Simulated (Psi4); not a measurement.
**C2H2BF+ (SMILES [CH+]=[C]BF): UPBE0/def2-SVPD**

What is the vertical electron affinity of C2H2BF+ at UPBE0/def2-SVPD? 

The results are computed with Psi4 1.11.

## 1. Starting point

C2H2BF+ has 6 atoms, charge +1, and is taken as a doublet. SMILES: `[CH+]=[C]BF`. Geometry: relaxed at GFN2-xTB.

Bond lengths: C1–C2 1.217 Å, C2–B3 1.497 Å, B3–F4 1.266 Å, C1–H5 1.067 Å, B3–H6 1.214 Å. Angles: C1–C2–B3 178.7°, C2–B3–F4 133.1°, C2–C1–H5 171.3°, C2–B3–H6 107.5°, F4–B3–H6 119.4°.

## 2. A single-point energy at UPBE0/def2-SVPD

Input file job.dat:

```
memory 1.6 GB

molecule {
  1 2
  C     -0.487740     0.880300    -1.230320
  C     -0.112030     0.212570    -0.284970
  B      0.331970    -0.634170     0.866950
  F      0.028170    -1.802160     1.248600
  H     -0.908920     1.338300    -2.097670
  H      1.148550     0.005160     1.497400
  units angstrom
  symmetry c1
}

set reference uks
set puream true
set e_convergence 1e-09
set d_convergence 1e-08
set scf_type pk
set dft_radial_points 99
set dft_spherical_points 590
set maxiter 200

e = energy('pbe0/def2-SVPD')
print_variables()
```

Launch:

```
$ psi4 -i job.dat -o job.out -n 1
```

job.out:

```text
[...]
  Running in c1 symmetry.
[...]
  Nuclear repulsion =   82.962162578352405
[...]
  Multiplicity = 2
[...]
  Nalpha       = 14
  Nbeta        = 13
[...]
    Number of basis functions: 99
[...]
   @UKS iter   1:  -201.20632031838883   -2.06996e-01   4.28634e-03 DIIS/ADIIS
[...]
   @UKS iter  15:  -201.30706827455896   -5.16991e-11   7.09116e-09 DIIS
[...]
   @S^2 Observed:                7.585155932E-01
[...]
    Orbital Energies [Eh]
    ---------------------
    Alpha Occupied:
       1A    -25.043800     2A    -10.597901     3A    -10.567558
       4A     -7.132253     5A     -1.495599     6A     -1.111269
       7A     -0.891894     8A     -0.831208     9A     -0.796697
      10A     -0.759432    11A     -0.731701    12A     -0.652554
      13A     -0.624850    14A     -0.612916
    Alpha Virtual:
      15A     -0.327740    16A     -0.285935    17A     -0.157210
      18A     -0.141346    19A     -0.120834    20A     -0.102674
      21A     -0.085936    22A     -0.043549    23A     -0.030973
      24A     -0.026672    25A     -0.023051    26A     -0.011809
[...]
  @UKS Final Energy:  -201.30706827455896
   => Energetics <=
    Nuclear Repulsion Energy =             82.9621625783524053
    One-Electron Energy =                -431.8107122023382090
    Two-Electron Energy =                 166.8568492325106547
    DFT Exchange-Correlation Energy =     -19.3153678830837876
    Empirical Dispersion Energy =           0.0000000000000000
    VV10 Nonlocal Energy =                  0.0000000000000000
    Total Energy =                       -201.3070682745589579
[...]
 Multipole Moments:
 ------------------------------------------------------------------------------------
     Multipole            Electronic (a.u.)      Nuclear  (a.u.)        Total (a.u.)
 ------------------------------------------------------------------------------------
 L = 1.  Multiply by 2.5417464519 to convert [e a0] to [Debye]
 Dipole X            :          0.0617836           -0.1196030           -0.0578194
 Dipole Y            :         -1.8898972            3.5537688            1.6638716
 Dipole Z            :          1.3684905           -2.5616750           -1.1931844
 Magnitude           :                                                    2.0482922
[...]
```

It took 18 s on 1 thread of AMD EPYC 9R45 (Zen 5), shared host; peak memory 0.7 GiB.

## 3. Singlet neutral C2H2BF: energy and gradient at PBE0/def2-SVPD

Input file run.py:

```python
import psi4

psi4.set_memory(1600000000)
psi4.set_num_threads(1)
psi4.set_output_file('c2h2bf.out', False)

molecule = psi4.geometry("""
C     -0.487740     0.880300    -1.230320
C     -0.112030     0.212570    -0.284970
B      0.331970    -0.634170     0.866950
F      0.028170    -1.802160     1.248600
H     -0.908920     1.338300    -2.097670
H      1.148550     0.005160     1.497400
units angstrom
symmetry c1
no_reorient
no_com
""")

psi4.set_options({
    'puream': True,
    'e_convergence': 1e-09,
    'd_convergence': 1e-08,
    'scf_type': 'pk',
    'dft_radial_points': 99,
    'dft_spherical_points': 590,
})

energy_value, wavefunction = psi4.gradient("pbe0/def2-SVPD", return_wfn=True)
psi4.oeprop(wavefunction, "DIPOLE", "MAYER_INDICES", "MULLIKEN_CHARGES", title="PBE0")
print('gradient / Eh bohr^-1')
print(energy_value.np.round(6))
print(f'energy = {wavefunction.energy():.10f} Eh')
```

Launch:

```
$ python run.py
```

c2h2bf.out:

```text
[...]
  Running in c1 symmetry.
[...]
  Nuclear repulsion =   82.962162578352419
[...]
  Multiplicity = 1
[...]
  Nalpha       = 14
  Nbeta        = 14
[...]
    Number of basis functions: 99
[...]
   @RKS iter   1:  -201.54218380135256   -5.42859e-01   5.56023e-03 ADIIS/DIIS
[...]
   @RKS iter  11:  -201.70364290956547   -1.29035e-11   6.52455e-09 DIIS
[...]
    Orbital Energies [Eh]
    ---------------------
    Doubly Occupied:
       1A    -24.813193     2A    -10.270509     3A    -10.243812
       4A     -6.863386     5A     -1.269826     6A     -0.785153
       7A     -0.620525     8A     -0.581019     9A     -0.528789
      10A     -0.515694    11A     -0.511632    12A     -0.363476
      13A     -0.331201    14A     -0.306584
[...]
  @RKS Final Energy:  -201.70364290956547
   => Energetics <=
    Nuclear Repulsion Energy =             82.9621625783524195
    One-Electron Energy =                -439.3463518384808140
    Two-Electron Energy =                 174.2499210265415002
    DFT Exchange-Correlation Energy =     -19.5693746759785938
    Empirical Dispersion Energy =           0.0000000000000000
    VV10 Nonlocal Energy =                  0.0000000000000000
    Total Energy =                       -201.7036429095654739
[...]
  -Total Gradient:
     Atom            X                  Y                   Z
    ------   -----------------  -----------------  -----------------
       1        0.000796230724     0.004676723282    -0.001918645917
       2        0.021319068007     0.011849802037     0.019491449972
       3       -0.041148067697    -0.067741645586    -0.007341453541
       4        0.021913511962     0.050670453577    -0.005583572651
       5       -0.000616228053    -0.007333036521     0.004039518664
       6       -0.002256808665     0.007851323479    -0.008662454670
[...]
 Multipole Moments:
 ------------------------------------------------------------------------------------
     Multipole            Electronic (a.u.)      Nuclear  (a.u.)        Total (a.u.)
 ------------------------------------------------------------------------------------
 L = 1.  Multiply by 2.5417464519 to convert [e a0] to [Debye]
 Dipole X            :          2.5379607           -2.7318070           -0.1938462
 Dipole Y            :         22.0334620          -21.7122162            0.3212458
 Dipole Z            :        -11.5793432           11.1118542           -0.4674890
 Magnitude           :                                                    0.5994341
[...]
  Mulliken Charges: (a.u.)
   Center  Symbol    Alpha    Beta     Spin     Total
       1     C     3.19922  3.19922  0.00000 -0.39845
       2     C     2.68413  2.68413  0.00000  0.63173
       3     B     2.53316  2.53316  0.00000 -0.06631
       4     F     4.64233  4.64233  0.00000 -0.28466
       5     H     0.52064  0.52064  0.00000 -0.04128
       6     H     0.42052  0.42052  0.00000  0.15897
   Total alpha = 14.00000, Total beta = 14.00000, Total charge = -0.00000
  Mayer Bond Indices:
[...]
```

Standard output:

```text
gradient / Eh bohr^-1
[[ 0.000796  0.004677 -0.001919]
 [ 0.021319  0.01185   0.019491]
 [-0.041148 -0.067742 -0.007341]
 [ 0.021914  0.05067  -0.005584]
 [-0.000616 -0.007333  0.00404 ]
 [-0.002257  0.007851 -0.008662]]
energy = -201.7036429096 Eh
```

It took 12 s on 1 thread of AMD EPYC 9R45 (Zen 5), shared host; peak memory 0.69 GiB.

## 4. Summary of results

Level: UPBE0/def2-SVPD.

```
                                           quantity          value
                      doublet C2H2BF+: total energy  -201.30707 Eh
doublet C2H2BF+: HOMO energy (highest over α and β)      -16.42 eV
 doublet C2H2BF+: LUMO energy (lowest over α and β)      -13.24 eV
                              doublet C2H2BF+: ⟨S²⟩          0.759
               singlet neutral C2H2BF: total energy  -201.70364 Eh
              singlet neutral C2H2BF: dipole moment         1.52 D
                singlet neutral C2H2BF: HOMO energy       -8.34 eV
                singlet neutral C2H2BF: LUMO energy       -1.90 eV
              singlet neutral C2H2BF: HOMO–LUMO gap        6.45 eV
   singlet neutral C2H2BF: largest force on an atom     4.093 eV/Å
vertical electron affinity (to the singlet neutral)      10.791 eV
```

What this shows: At fixed nuclei the extra electron is bound by 10.79 eV (249 kcal/mol). Mulliken charges (singlet neutral C2H2BF) run from -0.40 on C1 to +0.63 on C2; in a basis this large or diffuse they mean little.
